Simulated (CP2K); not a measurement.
# SiAsNH6 (SMILES N[AsH][SiH3]) at PBE0/TZV2P-MOLOPT-PBE0-GTH (core potential)

Aim: the energy change on altering one bond length of SiAsNH6 at PBE0/TZV2P-MOLOPT-PBE0-GTH (core potential), from 2 runs. 

Program for the calculation: CP2K 2026.2.

**1. The molecule**

SiAsNH6 has 9 atoms, charge 0, and is taken as a singlet. SMILES: `N[AsH][SiH3]`. Geometry: relaxed at PBE0-D4/def2-TZVP. This is one conformer, not always the lowest.

Bond lengths: N1–As2 1.864 Å, As2–Si3 2.365 Å, N1–H4 1.011 Å, N1–H5 1.011 Å, As2–H6 1.537 Å, Si3–H7 1.488 Å, Si3–H8 1.485 Å, Si3–H9 1.489 Å. Some angles: N1–As2–Si3 95.0°, N1–As2–H6 101.5°, Si3–As2–H6 91.9°, As2–N1–H4 110.5°, As2–N1–H5 114.1°, As2–Si3–H7 108.9°, As2–Si3–H8 109.3°, As2–Si3–H9 111.1°, H4–N1–H5 108.7°, H7–Si3–H8 109.3°.

**2. The energy at PBE0/TZV2P-MOLOPT-PBE0-GTH (core potential)**

The input, molecule.xyz:

```xyz
9

N     -1.101100     0.719000    -1.145600
As     0.735100     0.438100    -0.988900
Si     0.557300    -1.064700     0.828600
H     -1.303700     1.291400    -1.954300
H     -1.525300     1.144300    -0.332300
H      1.144100     1.592600    -0.059800
H      1.889500    -1.194000     1.477900
H      0.123900    -2.393300     0.326700
H     -0.431200    -0.579700     1.830600
```

The input, qs.inp:

```
&GLOBAL
  PROJECT_NAME qs
  RUN_TYPE ENERGY
  PRINT_LEVEL MEDIUM
&END

&FORCE_EVAL
  METHOD QUICKSTEP
  &DFT
    BASIS_SET_FILE_NAME BASIS_MOLOPT_UZH
    BASIS_SET_FILE_NAME BASIS_ADMM_UZH
    POTENTIAL_FILE_NAME POTENTIAL_UZH
    CHARGE 0
    MULTIPLICITY 1
    &QS
      METHOD GPW
      EPS_DEFAULT 1.0E-10
    &END
    &MGRID
      CUTOFF 400
      REL_CUTOFF 50
      NGRIDS 4
    &END
    &POISSON
      PERIODIC NONE
      POISSON_SOLVER MULTIPOLE
    &END
    # SCF settings
    &SCF
      SCF_GUESS ATOMIC
      EPS_SCF 1.0E-06
      MAX_SCF 30
      &OT ON
        MINIMIZER DIIS
        PRECONDITIONER FULL_SINGLE_INVERSE
      &END
      &OUTER_SCF
        EPS_SCF 1.0E-06
        MAX_SCF 8
      &END
    &END
    # exchange and correlation
    &XC
      &XC_FUNCTIONAL
        &PBE
          SCALE_X 0.75
          SCALE_C 1.0
        &END
      &END
      &HF
        FRACTION 0.25
        &SCREENING
          EPS_SCHWARZ 1.0E-09
          SCREEN_ON_INITIAL_P F
        &END
        &INTERACTION_POTENTIAL
          POTENTIAL_TYPE COULOMB
        &END
        &MEMORY
          MAX_MEMORY 1050
        &END
      &END
    &END
    &AUXILIARY_DENSITY_MATRIX_METHOD
      ADMM_TYPE ADMMS
      EXCH_CORRECTION_FUNC PBEX
    &END
    # extra output
    &PRINT
      &MOMENTS
        PERIODIC F
        REFERENCE COM
        MAX_MOMENT 1
      &END
      &MO_CUBES
        NLUMO 5
        NHOMO -1
        WRITE_CUBE F
      &END
      &HIRSHFELD OFF
      &END
    &END
  &END
  # atoms, cell and kinds
  &SUBSYS
    &CELL
      ABC [angstrom] 10.4 11 10.8
      PERIODIC NONE
    &END
    &TOPOLOGY
      COORD_FILE_NAME molecule.xyz
      COORD_FILE_FORMAT XYZ
      &CENTER_COORDINATES
      &END
    &END
    &KIND N
      BASIS_SET ORB TZV2P-MOLOPT-PBE0-GTH-q5
      BASIS_SET AUX_FIT admm-tzp-q5
      POTENTIAL GTH-PBE0-q5
    &END
    &KIND As
      BASIS_SET ORB TZV2P-MOLOPT-PBE0-GTH-q5
      BASIS_SET AUX_FIT admm-tzp-q5
      POTENTIAL GTH-PBE0-q5
    &END
    &KIND Si
      BASIS_SET ORB TZV2P-MOLOPT-PBE0-GTH-q4
      BASIS_SET AUX_FIT admm-tzp-q4
      POTENTIAL GTH-PBE0-q4
    &END
    &KIND H
      BASIS_SET ORB TZV2P-MOLOPT-PBE0-GTH-q1
      BASIS_SET AUX_FIT admm-tzp-q1
      POTENTIAL GTH-PBE0-q1
    &END
  &END
&END
```

Run with:

```bash
$ OMP_NUM_THREADS=1 cp2k.psmp -i qs.inp > qs.out 2>&1
```

What it wrote:

```text
CP2K| version string:                                       CP2K version 2026.2
[...]
 GLOBAL| Method name                                                        CP2K
[...]
 GLOBAL| Run type                                                         ENERGY
[...]
 DFT| Spin restricted Kohn-Sham (RKS) calculation                            RKS
 DFT| Multiplicity                                                             1
[...]
 DFT| Charge                                                                   0
[...]
 FUNCTIONAL| PBE:
 QS| Method:                                                                 GPW
[...]
 QS| Density cutoff [a.u.]:                                                200.0
[...]
 QS| Relative density cutoff [a.u.]:                                        25.0
[...]
                             - Atoms:                                          9
[...]
                             - Spherical basis functions:                    171
[...]
 Number of electrons:                                                         20
[...]
     1 OT DIIS     0.80E-01    5.3     0.10810267       -22.1607105132 -2.22E+01
[...]
    24 OT DIIS     0.80E-01    3.7     0.00000098       -23.7200977241 -3.45E-10
  *** SCF run converged in    24 steps ***
[...]
  Overlap energy of the core charge distribution:               0.00000046103579
  Self energy of the core charge distribution:                -57.19372438696190
  Core Hamiltonian energy:                                     15.49307989270985
  Hartree energy:                                              25.39731716600278
  Exchange-correlation energy:                                 -5.72138113467896
  Hartree-Fock Exchange energy:                                -1.69538972221411
  Total energy:                                               -23.72009772410656
[...]
                     Mulliken Population Analysis
 #  Atom  Element  Kind  Atomic population                           Net charge
       1     N        1          5.272984                             -0.272984
       2     As       2          5.014181                             -0.014181
       3     Si       3          3.715010                              0.284990
       4     H        4          0.912393                              0.087607
       5     H        4          0.903551                              0.096449
       6     H        4          1.004404                             -0.004404
       7     H        4          1.057996                             -0.057996
       8     H        4          1.057822                             -0.057822
       9     H        4          1.061660                             -0.061660
 # Total charge                             20.000000                  0.000000
[...]
  Dipole moment [Debye]
    X= -0.2540435E+00 Y=  0.1231754E+01 Z=  0.2866453E+00  Total=      1.2899309
[...]
 HOMO - LUMO gap [eV] :    6.860998
 ENERGY| Total FORCE_EVAL ( QS ) energy [hartree]            -23.720097724106562
[...]
```

Run time: 96 s. Hardware: 1 thread of Arm Neoverse V1, shared host; peak memory 1.1 GiB.

**3. The distorted shape**

The input, calc.inp:

```
&GLOBAL
 PROJECT calc
 RUN_TYPE ENERGY
 PRINT_LEVEL MEDIUM
&END GLOBAL

&FORCE_EVAL
 METHOD QUICKSTEP
 &DFT
  BASIS_SET_FILE_NAME BASIS_MOLOPT_UZH
  BASIS_SET_FILE_NAME BASIS_ADMM_UZH
  POTENTIAL_FILE_NAME POTENTIAL_UZH
  CHARGE 0
  MULTIPLICITY 1
  &QS
   METHOD GPW
   EPS_DEFAULT 1.0E-10
  &END QS
  &MGRID
   CUTOFF 400
   REL_CUTOFF 50
   NGRIDS 4
  &END MGRID
  ! cluster boundary conditions
  &POISSON
   PERIODIC NONE
   POISSON_SOLVER MULTIPOLE
  &END POISSON
  &SCF
   SCF_GUESS ATOMIC
   EPS_SCF 1.0E-06
   MAX_SCF 100
   ADDED_MOS 5
   &DIAGONALIZATION
    ALGORITHM STANDARD
   &END DIAGONALIZATION
   &MIXING
    METHOD DIRECT_P_MIXING
    ALPHA 0.4
   &END MIXING
  &END SCF
  &XC
   &XC_FUNCTIONAL
    &PBE
     SCALE_X 0.75
     SCALE_C 1.0
    &END PBE
   &END XC_FUNCTIONAL
   ! exact exchange
   &HF
    FRACTION 0.25
    &SCREENING
     EPS_SCHWARZ 1.0E-09
     SCREEN_ON_INITIAL_P F
    &END SCREENING
    &INTERACTION_POTENTIAL
     POTENTIAL_TYPE COULOMB
    &END INTERACTION_POTENTIAL
    &MEMORY
     MAX_MEMORY 1050
    &END MEMORY
   &END HF
  &END XC
  &AUXILIARY_DENSITY_MATRIX_METHOD
   ADMM_TYPE ADMMS
   EXCH_CORRECTION_FUNC PBEX
  &END AUXILIARY_DENSITY_MATRIX_METHOD
  &PRINT
   &MOMENTS
    PERIODIC F
    REFERENCE COM
    MAX_MOMENT 1
   &END MOMENTS
   &MO ON
    ENERGIES T
    OCCUPATION_NUMBERS T
    NDIGITS 6
    &EACH
     QS_SCF 0
    &END EACH
    ADD_LAST NUMERIC
   &END MO
   &HIRSHFELD OFF
   &END HIRSHFELD
  &END PRINT
 &END DFT
 &SUBSYS
  ! vacuum box
  &CELL
   ABC [angstrom] 10.9 11 10.8
   PERIODIC NONE
  &END CELL
  &COORD
   UNIT bohr
   N     -1.1188124     0.3942536    -4.0092033
   As     2.3511028    -0.1365705    -3.7130832
   Si     2.0151095    -2.9764509    -0.2785059
   H     -1.5016709     1.4759328    -5.5374248
   H     -2.8823993     2.1624136    -0.6279560
   H      3.1240007     2.0451183    -1.9573386
   H      4.5326026    -3.2207925     0.9484932
   H      1.1961022    -5.4871411    -1.2269595
   H      0.1471152    -2.0599338     1.6149996
  &END COORD
  &TOPOLOGY
   &CENTER_COORDINATES
   &END CENTER_COORDINATES
  &END TOPOLOGY
  &KIND N
   BASIS_SET ORB TZV2P-MOLOPT-PBE0-GTH-q5
   BASIS_SET AUX_FIT admm-tzp-q5
   POTENTIAL GTH-PBE0-q5
  &END KIND
  &KIND As
   BASIS_SET ORB TZV2P-MOLOPT-PBE0-GTH-q5
   BASIS_SET AUX_FIT admm-tzp-q5
   POTENTIAL GTH-PBE0-q5
  &END KIND
  &KIND Si
   BASIS_SET ORB TZV2P-MOLOPT-PBE0-GTH-q4
   BASIS_SET AUX_FIT admm-tzp-q4
   POTENTIAL GTH-PBE0-q4
  &END KIND
  &KIND H
   BASIS_SET ORB TZV2P-MOLOPT-PBE0-GTH-q1
   BASIS_SET AUX_FIT admm-tzp-q1
   POTENTIAL GTH-PBE0-q1
  &END KIND
 &END SUBSYS
&END FORCE_EVAL
```

Run with:

```bash
$ OMP_NUM_THREADS=1 cp2k.psmp -i calc.inp -o calc.out
```

What it wrote, shortened:

```text
CP2K| version string:                                       CP2K version 2026.2
[...]
 GLOBAL| Method name                                                        CP2K
[...]
 GLOBAL| Run type                                                         ENERGY
[...]
 DFT| Spin restricted Kohn-Sham (RKS) calculation                            RKS
 DFT| Multiplicity                                                             1
[...]
 DFT| Charge                                                                   0
[...]
 FUNCTIONAL| PBE:
 QS| Method:                                                                 GPW
[...]
 QS| Density cutoff [a.u.]:                                                200.0
[...]
 QS| Relative density cutoff [a.u.]:                                        25.0
[...]
                             - Atoms:                                          9
[...]
                             - Spherical basis functions:                    171
[...]
 Number of electrons:                                                         20
[...]
     1 P_Mix/Diag. 0.40E+00    5.6     1.52896868       -22.3593905508 -2.24E+01
[...]
    20 DIIS/Diag.  0.80E-07    4.1     0.00000041       -23.5317431257 -5.47E-12
  *** SCF run converged in    20 steps ***
[...]
  Overlap energy of the core charge distribution:               0.00000035903274
  Self energy of the core charge distribution:                -57.19372438696190
  Core Hamiltonian energy:                                     15.02139714747721
  Hartree energy:                                              25.81980256757992
  Exchange-correlation energy:                                 -5.55446452588840
  Hartree-Fock Exchange energy:                                -1.62475428691299
  Total energy:                                               -23.53174312567341
[...]
                     Mulliken Population Analysis
 #  Atom  Element  Kind  Atomic population                           Net charge
       1     N        1          5.361091                             -0.361091
       2     As       2          4.970687                              0.029313
       3     Si       3          3.704875                              0.295125
[...]
  Dipole moment [Debye]
    X=  0.9672541E+00 Y=  0.7949733E+00 Z=  0.4033838E-01  Total=      1.2526733
 ENERGY| Total FORCE_EVAL ( QS ) energy [hartree]            -23.531743125673408
[...]
```

Wall time 84 s (1 thread of Arm Neoverse V1, shared host); peak memory 1.2 GiB.

**4. Summary of results**

Level: PBE0/TZV2P-MOLOPT-PBE0-GTH (core potential).

| quantity | value |
| --- | --- |
| first shape: total energy | -23.72010 Eh |
| first shape: dipole moment | 1.29 D |
| first shape: HOMO energy | -7.11 eV |
| first shape: LUMO energy | -0.25 eV |
| first shape: HOMO–LUMO gap | 6.86 eV |
| distorted shape: total energy | -23.53174 Eh |
| distorted shape: dipole moment | 1.25 D |
| distorted shape: HOMO energy | -7.09 eV |
| distorted shape: LUMO energy | -3.89 eV |
| distorted shape: HOMO–LUMO gap | 3.20 eV |
| energy change with the N1–H5 bond stretched from 1.011 to 2.224 Å | 5.125 eV |

One bond (distorted shape) is far stretched, which a spin-restricted single reference describes badly; a broken-symmetry solution may lie lower. With the N1–H5 bond stretched from 1.011 to 2.224 Å the energy rises by 5.13 eV (118 kcal/mol). A restricted reference can't describe the breaking bond well at this length.
